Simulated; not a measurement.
# Re2Te: one candidate structure

Aim: relax Re2Te from this start, MoSi2 (C11b) type (I4/mmm, No. 139), and see where it ends.

Method: DFT PBE, scalar-relativistic, plane waves, PAW.

**1. The structure to begin with**

The structure is tetragonal, space group I4/mmm (No. 139). The conventional cell has a = 3.646 Å, b = 3.646 Å, c = 8.943 Å, α = 90.00°, β = 90.00°, γ = 90.00°. Re (site symmetry 4mm) has 5 Re at 2.95 to 2.99 Å and 5 Te at 2.97 to 3.00 Å as nearest neighbours. Te (site symmetry 4/mmm) has 10 Re at 2.97 to 3.00 Å as nearest neighbours.

Coordinates:

```xyz
3
Lattice="-1.8228 1.8228 4.4715 1.8228 -1.8228 4.4715 1.8228 1.8228 -4.4715" Properties=species:S:1:pos:R:3 pbc="T T T"
Re    0.0000    0.0000    5.9471
Re    0.0000    0.0000    2.9959
Te    0.0000    0.0000    0.0000
```

**2. Quick check of gap, pressure and forces**

Input file input.yaml:

```yaml
crystal:
  lattice:
    - [-1.8227633935, 1.8227633935, 4.4714664496]
    - [1.8227633935, -1.8227633935, 4.4714664496]
    - [1.8227633935, 1.8227633935, -4.4714664496]
  atoms:
    - { symbol: Re, position: [0.665, 0.665, 0.0] }
    - { symbol: Re, position: [0.335, 0.335, 0.0] }
    - { symbol: Te, position: [0.0, 0.0, 0.0] }
basis:
  ecutwfc: 420
kpoints:
  mp_grid: { grid: [8, 8, 8] }
hamiltonian:
  xc: pbe
scf:
  occupations: { method: gaussian, width: 0.1 }
  lower_state_search: "off"
output:
  forces: true
  stress: true
  eigenvalues: true
```

Started as:

```sh
$ dft run input.yaml --threads 1 --pin off --max-ram 2560MiB --backend cpu --events-out ev --progress --plain --runs-dir out
```

What it wrote, cut to the lines that bear on the results:

```text
Warning: RAYON_NUM_THREADS=1 ignored (pool sized by the plan → 1); use --threads N
[...]
Pseudopotentials: kind: paw
Pseudopotential: Re, paw, valence charge 15, recommended cutoff 420 eV (normal), Re.paw
Pseudopotential: Te, paw, valence charge 16, recommended cutoff 420 eV (normal), Te.paw
Functional definition: PBE
[...]
Crystal: 3 atoms, lattice volume = 59.425 Å³
Basis set: ecut = 420 eV, 1171 PW (Γ), FFT grids on a1+a3, a2+a3, a3, exchange–correlation on 50×50×72 points (8 copies of the dense FFT grid, shifted against one another)
Bands: 28, of which v1, the nominal top of the filled ones, is band 23 counted from 1 (22 counted from 0)
Symmetry: 16 space group operations
[...]
SCF iter   7: F=-28712.134763 eV  HF=-28712.134763 eV  |F-HF|=1.22e-9  |Δ(HF+E_count)|=   5.67e-9  Δρ=2.89e-6  dr2=4.04e-9  ethr=2.17e-10  ⟨swp⟩=4.3  Hψ=5434  notcnv=0
[...]
SCF converged after 7 iterations
Free energy (F): -28712.134763 eV
[...]
E sigma→0 (E₀):  -28712.123139 eV
Entropy (-TS):   -0.023249 eV (-7.750 meV/atom)
Fermi energy:    17.862317 eV
[...]
--- Forces (eV/Å), atoms counted from 1 ---
  atom   1  Re     0.00000000     0.00000000     1.09450965
  atom   2  Re    -0.00000000    -0.00000000    -1.09450965
  atom   3  Te    -0.00000000     0.00000000    -0.00000000
[...]
--- Stress (GPa, compression-positive) ---
      -22.870369      -0.000000       0.000000
       -0.000000     -22.870369       0.000000
        0.000000       0.000000     -16.929291
  P = ⅓ Tr σ = -20.8900 GPa (-208.900 kbar)
--- Band table (eV; the first three rows and the last of 59) ---
[...]
```

Wall time 5 s (1 thread of Intel Xeon Platinum 8488C (Sapphire Rapids), shared host); peak memory 0.41 GiB.

The probe gives pressure -20.9 GPa, largest force 1.09 eV/Å, gap on this mesh none (metal). Stress or forces are large, so a loose relaxation on a coarse mesh comes first.

(Part 1 of 3 ends here.)
